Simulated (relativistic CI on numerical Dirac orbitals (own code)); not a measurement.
# Sg LX (Sg⁵⁹⁺): levels and lines, part 2 of 2

Aim: the low levels of Sg⁵⁹⁺, their labels and the strongest lines; runs with one setting changed show what the result hangs on.

Calculated with an in-house relativistic CI code, version 4; Dirac-Coulomb-Breit CI, KLI orbitals optimised for each configuration. Earlier steps stand in the parts before.

## Step 4: Without configuration mixing

Settings of the run:

```ini
atom Sg  Z=106  charge=59  electrons=47
nucleus A=269  rms_radius_fm=5.9666
hamiltonian dirac-coulomb  breit=on  qed=on  c_scale=1
orbitals kli  potential=per-configuration
slater_scale 1
correlation none
mixing off
configurations
  [Kr] 4d10 4f
  [Kr] 4d9 4f2
  [Ar] 3d10 4s2 4p5 4d10 4f2
  [Kr] 4d10 5s
  [Kr] 4d10 5p
  [Ar] 3d10 4s 4p6 4d10 4f2
  [Kr] 4d9 4f 5s
  [Kr] 4d10 5d
  [Kr] 4d9 4f 5p
  [Kr] 4d10 5f
  [Kr] 4d10 5g
  [Ar] 3d10 4s2 4p5 4d10 4f 5s
  [Kr] 4d10 6s
  [Kr] 4d9 4f 5f
  [Kr] 4d10 6p
  [Kr] 4d10 6d
  [Kr] 4d10 6f
  [Ar] 3d10 4s 4p6 4d10 5s2
  [Kr] 4d10 7s
  [Kr] 4d10 7p
  [Ar] 3d10 4s 4p6 4d10 4f 5p
  [Ar] 3d10 4s 4p6 4d10 5s 5d
  [Kr] 4d10 8s
  [Ar] 3d10 4p6 4d10 4f3
  [Ar] 3d10 4p6 4d9 4f4
  [Ar] 3d10 4p5 4d10 4f4
  [Ar] 3d10 4p6 4d9 4f3 5s
end
```

Results of the run:

```text
{
  "status": "converged",
  "levels [i, E_cm, J2, conf, term, w_term, w_jj]": [
    [0, 0, 5, "4s2 4p6 4d10 4f", "2F*", 1, 1],
    [1, 278649.79, 7, "4s2 4p6 4d10 4f", "2F*", 1, 1],
    [2, 2853154.1, 5, "4s2 4p6 4d9 4f2", "4F", 0.3453, 0.9877],
    [3, 2856737.4, 3, "4s2 4p6 4d9 4f2", "4F", 0.8419, 0.9479],
    [4, 2888226.7, 7, "4s2 4p6 4d9 4f2", "4G", 0.3395, 0.9659],
    [5, 2904199.7, 13, "4s2 4p6 4d9 4f2", "2K", 0.4465, 0.9959],
    [6, 2925230.8, 9, "4s2 4p6 4d9 4f2", "4H", 0.309, 0.9901],
    [7, 2939568.6, 5, "4s2 4p6 4d9 4f2", "2D", 0.2469, 0.9648],
    [8, 2942290.3, 11, "4s2 4p6 4d9 4f2", "4I", 0.306, 0.9933],
    [9, 2976730.5, 3, "4s2 4p6 4d9 4f2", "4D", 0.3339, 0.9554],
    [10, 2978005.3, 7, "4s2 4p6 4d9 4f2", "4G", 0.3039, 0.9771],
    [11, 3003099.3, 1, "4s2 4p6 4d9 4f2", "4P", 0.5357, 0.946],
    [12, 3009687.2, 9, "4s2 4p6 4d9 4f2", "2H", 0.3037, 0.9826],
    [13, 3118296.6, 7, "4s2 4p6 4d9 4f2", "4F", 0.4066, 0.9897],
    [14, 3121112.9, 5, "4s2 4p6 4d9 4f2", "2D", 0.3063, 0.9297],
    [15, 3150067.2, 15, "4s2 4p6 4d9 4f2", "4K", 0.6985, 0.9993],
    "... 384 more rows left out ..."
  ],
  "n_levels_all": 3043,
  "total_energy [Ha]": -37990.665712,
  "configurations [conf, odd, states, E_av_cm, breit_Ha, qed_Ha, corr_Ha]": [
    ["4s2 4p6 4d10 4f", 1, 14, 159228, 62.5, 46.05, "-"],
    ["4s2 4p6 4d9 4f2", 0, 910, 3.6659e+06, 62.39, 46.05, "-"],
    ["4s2 4p5 4d10 4f2", 1, 546, 8.54736e+06, 62.24, 46, "-"],
    ["4s2 4p6 4d10 5s", 0, 2, 5.75059e+06, 62.58, 46.15, "-"],
    ["4s2 4p6 4d10 5p", 1, 6, 7.94453e+06, 62.59, 46.08, "-"],
    ["4s 4p6 4d10 4f2", 0, 182, 1.36276e+07, 62.25, 45.83, "-"],
    ["4s2 4p6 4d9 4f 5s", 1, 280, 9.21477e+06, 62.47, 46.15, "-"],
    ["4s2 4p6 4d10 5d", 0, 10, 1.00801e+07, 62.52, 46.06, "-"],
    ["4s2 4p6 4d9 4f 5p", 0, 840, 1.14075e+07, 62.48, 46.08, "-"],
    ["4s2 4p6 4d10 5f", 1, 14, 1.16896e+07, 62.48, 46.06, "-"],
    ["4s2 4p6 4d10 5g", 0, 18, 1.29741e+07, 62.45, 46.06, "-"],
    ["4s2 4p5 4d10 4f 5s", 0, 168, 1.41085e+07, 62.32, 46.1, "-"],
    ["4s2 4p6 4d10 6s", 0, 2, 1.41899e+07, 62.52, 46.11, "-"],
    ["4s2 4p6 4d9 4f 5f", 0, 1960, 1.51521e+07, 62.37, 46.05, "-"],
    "... 13 more rows left out ..."
  ]
}
```

It took 5.4 s on 1 thread of Intel Xeon Platinum 8259CL at 2.50GHz (Skylake/Cascade Lake), shared host.

Shifts of the excitation energies against the main run, counted from its lowest level (eV):

| level | main run | shift |
| --- | --- | --- |
| 4f 2F°7/2 | 34.55 | -0.00 |
| 4d9 4f2 [4d5/2^5 4f5/2^2] J=5/2 | 353.95 | -0.20 |
| 4d9 4f2 4F3/2 | 354.35 | -0.16 |
| 4d9 4f2 [4d5/2^5 4f5/2^2] J=7/2 | 358.29 | -0.20 |
| 4d9 4f2 [4d5/2^5 4f5/2^2] J=13/2 | 360.29 | -0.22 |
| 4d9 4f2 [4d5/2^5 4f5/2^2] J=9/2 | 362.85 | -0.17 |
| 4d9 4f2 [4d5/2^5 4f5/2^2] J=5/2 (ii) | 364.66 | -0.20 |
| 4d9 4f2 [4d5/2^5 4f5/2^2] J=11/2 | 365.00 | -0.20 |
| 4d9 4f2 [4d5/2^5 4f5/2^2] J=3/2 (ii) | 369.24 | -0.17 |
| 4d9 4f2 [4d5/2^5 4f5/2^2] J=7/2 (ii) | 369.42 | -0.19 |
| 4d9 4f2 [4d5/2^5 4f5/2^2] J=1/2 | 372.40 | -0.06 |
| 4d9 4f2 [4d5/2^5 4f5/2^2] J=9/2 (ii) | 373.35 | -0.19 |

## Step 5: One common potential

Settings: those of step 4 with these lines changed.

```diff
@@ -3,6 +3,6 @@
 hamiltonian dirac-coulomb  breit=on  qed=on  c_scale=1
-orbitals kli  potential=per-configuration
+orbitals kli  potential=mean
 slater_scale 1
 correlation none
-mixing off
+mixing on
 configurations
```

Results of the run:

```text
{
  "status": "converged",
  "levels [i, E_cm, J2, conf, term, w_term, w_jj]": [
    [0, 0, 5, "4s2 4p6 4d10 4f", "2F*", 0.9998, 0.9998],
    [1, 278715.39, 7, "4s2 4p6 4d10 4f", "2F*", 0.9998, 0.9998],
    [2, 2852293.8, 5, "4s2 4p6 4d9 4f2", "4F", 0.3457, 0.9875],
    [3, 2855562.3, 3, "4s2 4p6 4d9 4f2", "4F", 0.8422, 0.9479],
    [4, 2887333.4, 7, "4s2 4p6 4d9 4f2", "4G", 0.3394, 0.9659],
    [5, 2903493.4, 13, "4s2 4p6 4d9 4f2", "2K", 0.4463, 0.9958],
    [6, 2924136.3, 9, "4s2 4p6 4d9 4f2", "4H", 0.3092, 0.9899],
    [7, 2938678.5, 5, "4s2 4p6 4d9 4f2", "2D", 0.2472, 0.9648],
    [8, 2941424.3, 11, "4s2 4p6 4d9 4f2", "4I", 0.3059, 0.9932],
    [9, 2975663.4, 3, "4s2 4p6 4d9 4f2", "4D", 0.3339, 0.9554],
    [10, 2977099.3, 7, "4s2 4p6 4d9 4f2", "4G", 0.3036, 0.9772],
    [11, 3001116.6, 1, "4s2 4p6 4d9 4f2", "4P", 0.5373, 0.9461],
    [12, 3008787.4, 9, "4s2 4p6 4d9 4f2", "2H", 0.3031, 0.9827],
    [13, 3117394.4, 7, "4s2 4p6 4d9 4f2", "4F", 0.4069, 0.9896],
    [14, 3119355.7, 5, "4s2 4p6 4d9 4f2", "2D", 0.3069, 0.9305],
    [15, 3149398.5, 15, "4s2 4p6 4d9 4f2", "4K", 0.6985, 0.9993],
    "... 384 more rows left out ..."
  ],
  "n_levels_all": 3043,
  "total_energy [Ha]": -37990.664541,
  "configurations [conf, odd, states, E_av_cm, breit_Ha, qed_Ha, corr_Ha]": [
    ["4s2 4p6 4d10 4f", 1, 14, 161409, 62.5, 46.06, "-"],
    ["4s2 4p6 4d9 4f2", 0, 910, 3.66558e+06, 62.39, 46.05, "-"],
    ["4s2 4p5 4d10 4f2", 1, 546, 8.54497e+06, 62.23, 46, "-"],
    ["4s2 4p6 4d10 5s", 0, 2, 5.75249e+06, 62.55, 46.15, "-"],
    ["4s2 4p6 4d10 5p", 1, 6, 7.94724e+06, 62.55, 46.08, "-"],
    ["4s 4p6 4d10 4f2", 0, 182, 1.36243e+07, 62.24, 45.83, "-"],
    ["4s2 4p6 4d9 4f 5s", 1, 280, 9.21215e+06, 62.44, 46.14, "-"],
    ["4s2 4p6 4d10 5d", 0, 10, 1.00826e+07, 62.49, 46.06, "-"],
    ["4s2 4p6 4d9 4f 5p", 0, 840, 1.14056e+07, 62.44, 46.07, "-"],
    ["4s2 4p6 4d10 5f", 1, 14, 1.16913e+07, 62.44, 46.06, "-"],
    ["4s2 4p6 4d10 5g", 0, 18, 1.29742e+07, 62.41, 46.05, "-"],
    ["4s2 4p5 4d10 4f 5s", 0, 168, 1.4104e+07, 62.27, 46.09, "-"],
    ["4s2 4p6 4d10 6s", 0, 2, 1.41948e+07, 62.47, 46.1, "-"],
    ["4s2 4p6 4d9 4f 5f", 0, 1960, 1.51492e+07, 62.33, 46.05, "-"],
    "... 13 more rows left out ..."
  ]
}
```

Run time: 4.5 s. Hardware: 1 thread of Intel Xeon Platinum 8259CL at 2.50GHz (Skylake/Cascade Lake), shared host.

Shifts of the excitation energies against the main run, counted from its lowest level (eV):

| level | main run | shift |
| --- | --- | --- |
| 4f 2F°7/2 | 34.55 | +0.01 |
| 4d9 4f2 [4d5/2^5 4f5/2^2] J=5/2 | 353.95 | -0.31 |
| 4d9 4f2 4F3/2 | 354.35 | -0.31 |
| 4d9 4f2 [4d5/2^5 4f5/2^2] J=7/2 | 358.29 | -0.31 |
| 4d9 4f2 [4d5/2^5 4f5/2^2] J=13/2 | 360.29 | -0.31 |
| 4d9 4f2 [4d5/2^5 4f5/2^2] J=9/2 | 362.85 | -0.31 |
| 4d9 4f2 [4d5/2^5 4f5/2^2] J=5/2 (ii) | 364.66 | -0.31 |
| 4d9 4f2 [4d5/2^5 4f5/2^2] J=11/2 | 365.00 | -0.31 |
| 4d9 4f2 [4d5/2^5 4f5/2^2] J=3/2 (ii) | 369.24 | -0.31 |
| 4d9 4f2 [4d5/2^5 4f5/2^2] J=7/2 (ii) | 369.42 | -0.31 |
| 4d9 4f2 [4d5/2^5 4f5/2^2] J=1/2 | 372.40 | -0.31 |
| 4d9 4f2 [4d5/2^5 4f5/2^2] J=9/2 (ii) | 373.35 | -0.31 |

## Step 6: What each setting moved

The summary covers parts 1 to 2.

| run | time | mean size of shift, levels followed (cm⁻¹) | lowest level | ionisation energy (eV) |
| --- | --- | --- | --- | --- |
| main run | 5.2 s | 0 | 4f 2F°5/2 | 3641.9 |
| correlation estimate p86 | 5.2 s | 15523 | 4f 2F°5/2 | 3641.8 |
| without configuration mixing | 5.4 s | 1321 | 4f 2F°5/2 | - |
| one common potential | 4.5 s | 2271 | 4f 2F°5/2 | - |

## Step 7: Summary of results

| quantity | value |
| --- | --- |
| lowest level | 4f 2F°5/2 |
| first excitation | 4f 2F°7/2, 278654 cm⁻¹ |
| lowest level of the other parity | 4d9 4f2 [4d5/2^5 4f5/2^2] J=5/2, 353.95 eV |
| levels in the model | 3043 |
| fastest E1 line (by rate) to the lowest level among the lowest 400 of 3043 levels | 0.7720 nm, from 5g 2G7/2 |
| ionisation energy | 3641.9 eV |

In words: The lowest level is 4f 2F°5/2, 100 % pure in LS and 100 % in jj coupling; over the low levels the means are 47 and 98 %, so jj coupling describes them better. Of the changes tried, the run «correlation estimate p86» moves the low levels most, by 15523 cm⁻¹ on average. The first configuration was taken from a lighter ion with as many electrons. Lifetimes count radiative decay inside the model alone.
